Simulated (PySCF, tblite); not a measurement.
# C3H13AlSSi: geometry, infrared bands and NMR shifts

Wanted: the infrared bands and NMR shifts of C3H13AlSSi (`C[S@@+]([AlH3-])CC[SiH3]`), by calculation.

The runs use tblite 0.8.0 and PySCF 2.14.0, with density-fitted response routines of our own; the level of theory stands in each step. All values are computed, except where a source is named. Atoms are numbered from 0 throughout.

## (1) The molecule as given

19 atoms, charge 0, multiplicity 1; geometry from: force field or distance geometry start.

Bonds of the start (Å): C0–S1 1.76, S1–Al2 2.23, S1–C3 1.79, C3–C4 1.54, C4–Si5 1.87, C0–H6 1.12, C0–H7 1.10, C0–H8 1.11, Al2–H9 1.59, Al2–H10 1.59, Al2–H11 1.61, C3–H12 1.09, C3–H13 1.11, C4–H14 1.10, C4–H15 1.12, Si5–H16 1.48, Si5–H17 1.47, Si5–H18 1.47.

## (2) Geometry optimisation with GFN2-xTB

What the job is given:

```
{"job": {"kind": "relax", "xc": "GFN2-xTB", "basis": "xTB"}, "charge": 0, "multiplicity": 1}
C     -1.883600     2.037600     0.274200
S     -1.073900     0.553900     0.775000
Al    -2.317500    -1.215300     0.231600
C      0.531600     0.460500    -0.002300
C      1.377000    -0.637300     0.668900
Si     3.064100    -0.732200    -0.140000
H     -2.884200     2.105500     0.762800
H     -2.018400     2.038800    -0.822300
H     -1.276400     2.915600     0.569400
H     -1.602800    -2.031100    -0.929400
H     -2.519200    -2.153900     1.502900
H     -3.755100    -0.707300    -0.282700
H      0.389100     0.237100    -1.064600
H      1.041200     1.436300     0.111100
H      0.880400    -1.614800     0.553100
H      1.506800    -0.413800     1.754300
H      3.757500     0.562900     0.017100
H      2.916700    -1.049300    -1.566300
H      3.857000    -1.783900     0.521000
```

Command:

```sh
$ OMP_NUM_THREADS=1 python probes_run.py task.json out
```

This one command runs all jobs of the session in turn.

Output:

```text
step      E/eV     max force
  0    -519.17811    3.493
  1    -519.48673    2.473
  2    -519.73429    1.006
  3    -519.80358    0.659
  4    -519.84264    0.347
  5    -519.85667    0.268
  6    -519.86894    0.245
  7    -519.87892    0.221
  8    -519.88569    0.188
  9    -519.89036    0.169
 10    -519.89609    0.191
 11    -519.90354    0.285
 12    -519.91206    0.336
 13    -519.92078    0.287
 14    -519.92848    0.185
 15    -519.93393    0.186
 16    -519.93803    0.210
 17    -519.94187    0.164
 18    -519.94569    0.191
 19    -519.94972    0.164
 20    -519.95379    0.239
 21    -519.95802    0.256
 22    -519.96287    0.206
 23    -519.96817    0.241
 24    -519.97288    0.165
 25    -519.97621    0.166
 26    -519.97846    0.120
 27    -519.98032    0.111
 28    -519.98213    0.098
 29    -519.98390    0.150
 30    -519.98573    0.167
 31    -519.98771    0.124
 32    -519.98966    0.107
 33    -519.99128    0.086
 34    -519.99258    0.109
 35    -519.99378    0.108
 36    -519.99513    0.082
 37    -519.99668    0.096
 38    -519.99832    0.129
 39    -519.99993    0.142
 40    -520.00139    0.112
 41    -520.00258    0.070
 42    -520.00353    0.080
 43    -520.00447    0.105
 44    -520.00573    0.119
 45    -520.00757    0.127
 46    -520.01003    0.150
 47    -520.01270    0.122
 48    -520.01531    0.141
 49    -520.01798    0.133
 50    -520.02049    0.114
 51    -520.02307    0.118
 52    -520.02624    0.128
 53    -520.03063    0.206
 54    -520.03609    0.253
 55    -520.04313    0.263
 56    -520.04983    0.180
 57    -520.05687    0.193
 58    -520.06009    0.154
 59    -520.06426    0.138
 60    -520.07067    0.118
 61    -520.07337    0.125
 62    -520.07804    0.163
 63    -520.08198    0.198
 64    -520.08564    0.151
 65    -520.08809    0.090
 66    -520.08975    0.090
 67    -520.09165    0.107
 68    -520.09374    0.111
 69    -520.09559    0.136
 70    -520.09681    0.103
 71    -520.09756    0.055
 72    -520.09801    0.041
 73    -520.09832    0.045
 74    -520.09859    0.039
 75    -520.09888    0.050
 76    -520.09918    0.046
 77    -520.09947    0.045
 78    -520.09978    0.047
 79    -520.10022    0.052
 80    -520.10081    0.075
 81    -520.10142    0.066
 82    -520.10186    0.044
 83    -520.10216    0.034
 84    -520.10248    0.036
 85    -520.10290    0.049
 86    -520.10340    0.049
 87    -520.10383    0.042
 88    -520.10415    0.037
 89    -520.10442    0.032
 90    -520.10475    0.044
 91    -520.10517    0.055
 92    -520.10563    0.050
 93    -520.10600    0.041
 94    -520.10625    0.036
 95    -520.10643    0.032
 96    -520.10664    0.033
 97    -520.10688    0.042
 98    -520.10713    0.044
 99    -520.10733    0.036
100    -520.10745    0.022
101    -520.10755    0.022
102    -520.10763    0.022
103    -520.10771    0.021
104    -520.10777    0.020
105    -520.10784    0.019
106    -520.10791    0.023
107    -520.10799    0.035
108    -520.10807    0.038
109    -520.10814    0.028
110    -520.10819    0.015
111    -520.10822    0.012
112    -520.10825    0.014
113    -520.10829    0.019
114    -520.10834    0.019
115    -520.10839    0.016
116    -520.10845    0.019
117    -520.10852    0.024
118    -520.10860    0.026
119    -520.10871    0.025
120    -520.10885    0.022
121    -520.10902    0.033
122    -520.10919    0.039
123    -520.10939    0.047
124    -520.10960    0.046
125    -520.10982    0.032
126    -520.11000    0.029
127    -520.11012    0.027
128    -520.11022    0.026
129    -520.11031    0.021
130    -520.11039    0.016
131    -520.11044    0.015
132    -520.11049    0.016
133    -520.11053    0.017
134    -520.11059    0.017
135    -520.11067    0.021
136    -520.11076    0.018
137    -520.11083    0.015
138    -520.11087    0.019
139    -520.11091    0.015
140    -520.11096    0.012
141    -520.11099    0.013
142    -520.11101    0.011
143    -520.11104    0.013
144    -520.11106    0.014
145    -520.11109    0.015
146    -520.11113    0.021
147    -520.11119    0.021
148    -520.11125    0.017
149    -520.11130    0.016
150    -520.11134    0.010
151    -520.11137    0.010
152    -520.11139    0.009
```

Along the way: (not every step is listed)

| step | energy from step 0 (eV) | largest force (eV/Å) |
| --- | --- | --- |
| 0 | 0.0000 | 3.4930 |
| 1 | -0.3086 | 2.4731 |
| 2 | -0.5562 | 1.0059 |
| 3 | -0.6255 | 0.6587 |
| 4 | -0.6645 | 0.3470 |
| 5 | -0.6786 | 0.2679 |
| 6 | -0.6908 | 0.2445 |
| 7 | -0.7008 | 0.2208 |
| 8 | -0.7076 | 0.1884 |
| 21 | -0.7799 | 0.2565 |
| 34 | -0.8145 | 0.1092 |
| 47 | -0.8346 | 0.1224 |
| 60 | -0.8926 | 0.1184 |
| 73 | -0.9202 | 0.0447 |
| 86 | -0.9253 | 0.0486 |
| 99 | -0.9292 | 0.0355 |
| 112 | -0.9301 | 0.0141 |
| 125 | -0.9317 | 0.0316 |
| 138 | -0.9328 | 0.0192 |
| 147 | -0.9331 | 0.0214 |
| 148 | -0.9331 | 0.0175 |
| 149 | -0.9332 | 0.0163 |
| 150 | -0.9332 | 0.0102 |
| 151 | -0.9333 | 0.0102 |
| 152 | -0.9333 | 0.0095 |

Close pairs (by a distance rule), those that changed most:

| bond | before (Å) | after (Å) | change (Å) |
| --- | --- | --- | --- |
| S1–Al2 | 2.230 | 2.462 | +0.233 |
| S1–C3 | 1.786 | 1.840 | +0.054 |
| C0–S1 | 1.763 | 1.810 | +0.047 |
| Al2–H11 | 1.609 | 1.569 | -0.041 |
| C4–Si5 | 1.873 | 1.905 | +0.032 |
| C0–H6 | 1.116 | 1.086 | -0.030 |
| C3–C4 | 1.540 | 1.511 | -0.029 |
| Al2–H10 | 1.593 | 1.565 | -0.028 |

The final coordinates are the input of the step that follows.

## (3) Infrared spectrum with GFN2-xTB

What the job is given:

```
{"job": {"kind": "ir", "xc": "GFN2-xTB", "basis": "xTB"}, "charge": 0, "multiplicity": 1}
C     -1.965324     1.843655    -0.007625
S     -1.071335     0.821199     1.188758
Al    -2.060672    -1.219751     0.230249
C      0.547729     0.655184     0.330308
C      1.218569    -0.644621     0.707271
Si     2.890967    -0.869630    -0.177187
H     -2.877463     2.178144     0.477215
H     -2.211518     1.244050    -0.887507
H     -1.350612     2.697737    -0.274983
H     -1.339481    -1.077302    -1.169308
H     -1.551152    -2.255716     1.287488
H     -3.531377    -0.679988     0.307575
H      0.339532     0.691615    -0.738871
H      1.145585     1.521138     0.616409
H      0.547902    -1.469563     0.437954
H      1.347763    -0.684376     1.790090
H      3.745485     0.274647     0.152841
H      2.667435    -0.902907    -1.622355
H      3.498161    -2.114263     0.285559
```

Output:

```text
mode    cm-1     km/mol
  1      58.3      0.35
  2      73.9      0.20
  3     106.8      1.08
  4     126.7      0.58
  5     144.8      0.74
  6     171.3      0.43
  7     181.3      0.36
  8     254.3      1.03
  9     264.0      0.75
 10     267.2      2.30
 11     292.4      3.73
 12     468.1     11.03
 13     510.4      5.67
 14     519.0     54.03
 15     538.3     43.71
 16     701.5     30.30
 17     718.4     10.89
 18     728.2     19.85
 19     753.9    136.09
 20     759.5    282.77
 21     767.8    411.68
 22     772.4    627.72
 23     780.6    125.51
 24     788.8    405.01
 25     797.2    134.81
 26     877.3     32.85
 27     945.2      3.30
 28     951.5      3.93
 29    1078.2     21.71
 30    1082.7      6.42
 31    1200.9     12.04
 32    1246.0      5.77
 33    1273.3     54.48
 34    1313.0      1.44
 35    1421.2      6.94
 36    1433.0      6.67
 37    1443.0      2.24
 38    1454.9      0.72
 39    1608.2    263.35
 40    1673.9    196.00
 41    1686.1    366.41
 42    2253.8    291.64
 43    2280.6    227.29
 44    2302.0    293.67
 45    2909.5     22.93
 46    2937.0      4.43
 47    2972.8      7.94
 48    2978.6     14.01
 49    2985.2     23.96
 50    3038.3      3.35
 51    3051.4      1.73
```

Which atoms move in the most intense modes:

| cm⁻¹ | km/mol | atoms |
| --- | --- | --- |
| 760 | 282.8 | C4 27 %, H9 17 %, H11 12 % |
| 768 | 411.7 | H9 31 %, H18 19 %, H17 17 %, H10 14 % |
| 772 | 627.7 | H18 38 %, H16 24 % |
| 789 | 405.0 | H16 31 %, H17 27 %, H11 18 % |
| 1608 | 263.4 | H9 96 % |
| 1686 | 366.4 | H10 80 %, H11 14 % |
| 2254 | 291.6 | H16 96 % |
| 2302 | 293.7 | H18 97 % |

## (4) NMR shieldings: PBE0/pcSseg-1

The job, as its differences from that of step 3:

```diff
@@ -1,2 +1,2 @@
-{"job": {"kind": "ir", "xc": "GFN2-xTB", "basis": "xTB"}, "charge": 0, "multiplicity": 1}
+{"job": {"kind": "nmr", "xc": "PBE0", "basis": "pcSseg-1"}, "charge": 0, "multiplicity": 1}
 C     -1.965324     1.843655    -0.007625
```

With the program's defaults for keys left out, this is: GIAO PBE0/pcSseg-1 NMR shielding, non-relativistic, gas phase.

Output:

```text
coarse grid: 16192 points
cycle   1  E = -1051.5813856335  dE =  9.801e-02  |g| = 3.067e-01  |ddm| = 3.719e+00
cycle   2  E = -1051.5869675301  dE = -5.582e-03  |g| = 2.886e-01  |ddm| = 5.974e-01
cycle   3  E = -1051.6075884203  dE = -2.062e-02  |g| = 5.255e-02  |ddm| = 2.939e-01
cycle   4  E = -1051.6082967251  dE = -7.083e-04  |g| = 1.444e-02  |ddm| = 6.874e-02
cycle   5  E = -1051.6083466863  dE = -4.996e-05  |g| = 5.750e-03  |ddm| = 2.092e-02
cycle   6  E = -1051.6083550031  dE = -8.317e-06  |g| = 1.042e-03  |ddm| = 5.385e-03
final grid: 139024 points
cycle   7  E = -1051.6453239518  dE = -3.504e-05  |g| = 8.219e-03  |ddm| = 3.411e-02
cycle   8  E = -1051.6453138006  dE =  1.015e-05  |g| = 1.033e-02  |ddm| = 1.514e-02
cycle   9  E = -1051.6453405010  dE = -2.670e-05  |g| = 5.238e-04  |ddm| = 9.076e-03
cycle  10  E = -1051.6453405668  dE = -6.587e-08  |g| = 1.949e-04  |ddm| = 8.376e-04
cycle  11  E = -1051.6453405761  dE = -9.265e-09  |g| = 6.434e-05  |ddm| = 2.264e-04
cycle  12  E = -1051.6453405771  dE = -1.038e-09  |g| = 1.128e-05  |ddm| = 7.432e-05
cycle  13  E = -1051.6453405772  dE = -3.729e-11  |g| = 3.737e-06  |ddm| = 1.686e-05
converged SCF energy = -1051.6453405772

GIAO shielding tensors (ppm)
atom      isotropic    diamagn.    paramagn.     s11        s22        s33       span
  0 C      158.793     252.930     -94.137    142.427    149.548    184.404     41.978
  1 S      579.325    1059.695    -480.370    415.745    536.776    785.453    369.708
  2 Al     410.116     795.698    -385.582    389.747    413.267    427.333     37.586
  3 C      141.263     255.676    -114.413    109.245    141.445    173.099     63.853
  4 C      175.302     254.087     -78.785    166.937    173.459    185.511     18.574
  5 Si     420.085     879.228    -459.143    393.304    401.391    465.559     72.255
  6 H       29.413      29.368       0.045     24.572     25.583     38.085     13.513
  7 H       28.957      31.094      -2.137     23.860     28.718     34.293     10.433
  8 H       29.632      30.664      -1.032     24.300     27.254     37.343     13.043
  9 H       27.885      31.128      -3.243     24.987     27.856     30.811      5.824
 10 H       27.290      29.885      -2.596     23.799     26.148     31.923      8.123
 11 H       27.700      30.130      -2.430     24.049     26.587     32.463      8.414
 12 H       29.649      35.385      -5.736     24.582     30.887     33.479      8.896
 13 H       28.590      33.534      -4.944     22.434     28.954     34.382     11.949
 14 H       29.465      32.864      -3.399     22.744     30.176     35.474     12.731
 15 H       30.850      31.973      -1.123     25.586     30.286     36.677     11.091
 16 H       27.953      28.556      -0.603     24.298     26.311     33.249      8.951
 17 H       27.896      28.692      -0.796     24.210     26.682     32.796      8.586
 18 H       27.700      27.962      -0.262     24.109     25.284     33.708      9.599
```

Wall time 85 s (1 thread of Intel Xeon at 2.50GHz, shared host); peak memory 0.85 GiB.

The references, computed at this level on geometries of the same kind, shield at (ppm): ¹H TMS 31.72, ¹³C TMS 186.9, ²⁹Si TMS 349.2, ³³S CS2 504, ²⁷Al AlH4- 490.0. Their shielding less the atom's gives the shift. The references are single molecules in the gas phase. Shifts against hydride references such as AlH4− lie on their own scale. Atoms listed in one row are averaged.

| atoms | environment | σ (ppm) | δ (ppm) |
| --- | --- | --- | --- |
| C3 | sp3 CH2 bonded to S | 141.3 | 45.7 |
| C0 | methyl carbon bonded to S | 158.8 | 28.1 |
| C4 | sp3 CH2 bonded to Si | 175.3 | 11.6 |
| H9, H10, H11 | hydrogen on an aluminium bonded to S | 27.62 | 4.09 |
| H16, H17, H18 | hydrogen on a silicon bonded to C | 27.85 | 3.87 |
| H13 | hydrogen on an sp3 CH2 bonded to S | 28.59 | 3.13 |
| H6, H7, H8 | hydrogen on a methyl carbon bonded to S | 29.33 | 2.38 |
| H14 | hydrogen on an sp3 CH2 bonded to Si | 29.46 | 2.25 |
| H12 | hydrogen on an sp3 CH2 bonded to S | 29.65 | 2.07 |
| H15 | hydrogen on an sp3 CH2 bonded to Si | 30.85 | 0.87 |
| S1 | sulfur bonded to 2 C, Al | 579 | -76 |
| Al2 | aluminium bonded to S, 3 H | 410.1 | 79.9 |
| Si5 | silicon bonded to C, 3 H | 420.1 | -70.9 |

Charges from the same density, by scheme (e):

| atoms | Mulliken | IAO | Hirshfeld | ESP fit |
| --- | --- | --- | --- | --- |
| C0 | -0.37 | -0.50 | -0.10 | -0.34 |
| S1 | -0.06 | 0.26 | 0.15 | -0.10 |
| Al2 | 0.58 | 0.34 | 0.27 | 0.71 |
| C3 | -0.35 | -0.32 | -0.06 | -0.06 |
| C4 | -0.54 | -0.52 | -0.15 | -0.32 |
| Si5 | 0.51 | 0.61 | 0.33 | 0.31 |

Mayer bond orders: C0–S1 0.97, S1–Al2 0.34, S1–C3 0.94, C3–C4 1.04, C4–Si5 0.90.

## (5) Summary of results

```
                                                              quantity                                         value
                             strongest single infrared mode (GFN2-xTB)                          772 cm⁻¹, 628 km/mol
                                          zero-point energy (GFN2-xTB)                                 85.7 kcal/mol
                                ¹³C shifts against TMS (PBE0/pcSseg-1)                          45.7, 28.1, 11.6 ppm
¹H shifts against TMS (PBE0/pcSseg-1, means over atoms taken as alike)  4.09, 3.87, 3.13, 2.38, 2.25, 2.07, 0.87 ppm
                                ³³S shifts against CS2 (PBE0/pcSseg-1)                                       -76 ppm
                             ²⁷Al shifts against AlH4- (PBE0/pcSseg-1)                                      79.9 ppm
                               ²⁹Si shifts against TMS (PBE0/pcSseg-1)                                     -70.9 ppm
```

In words: The optimisation took 152 steps and gained 0.933 eV; among the bonded pairs, S1–Al2 changed most, from 2.230 to 2.462 Å. All 51 modes are real, so the xTB geometry is a minimum. The strongest single mode, at 772 cm⁻¹, is spread over many atoms; the largest shares are those of H18, H16. Unscaled tight-binding wavenumbers are off by several per cent, some by more. Its intensities can rank the bands wrongly. At PBE0/pcSseg-1: Shielding is most anisotropic at S1 (span 370 ppm, paramagnetic term -480 ppm).
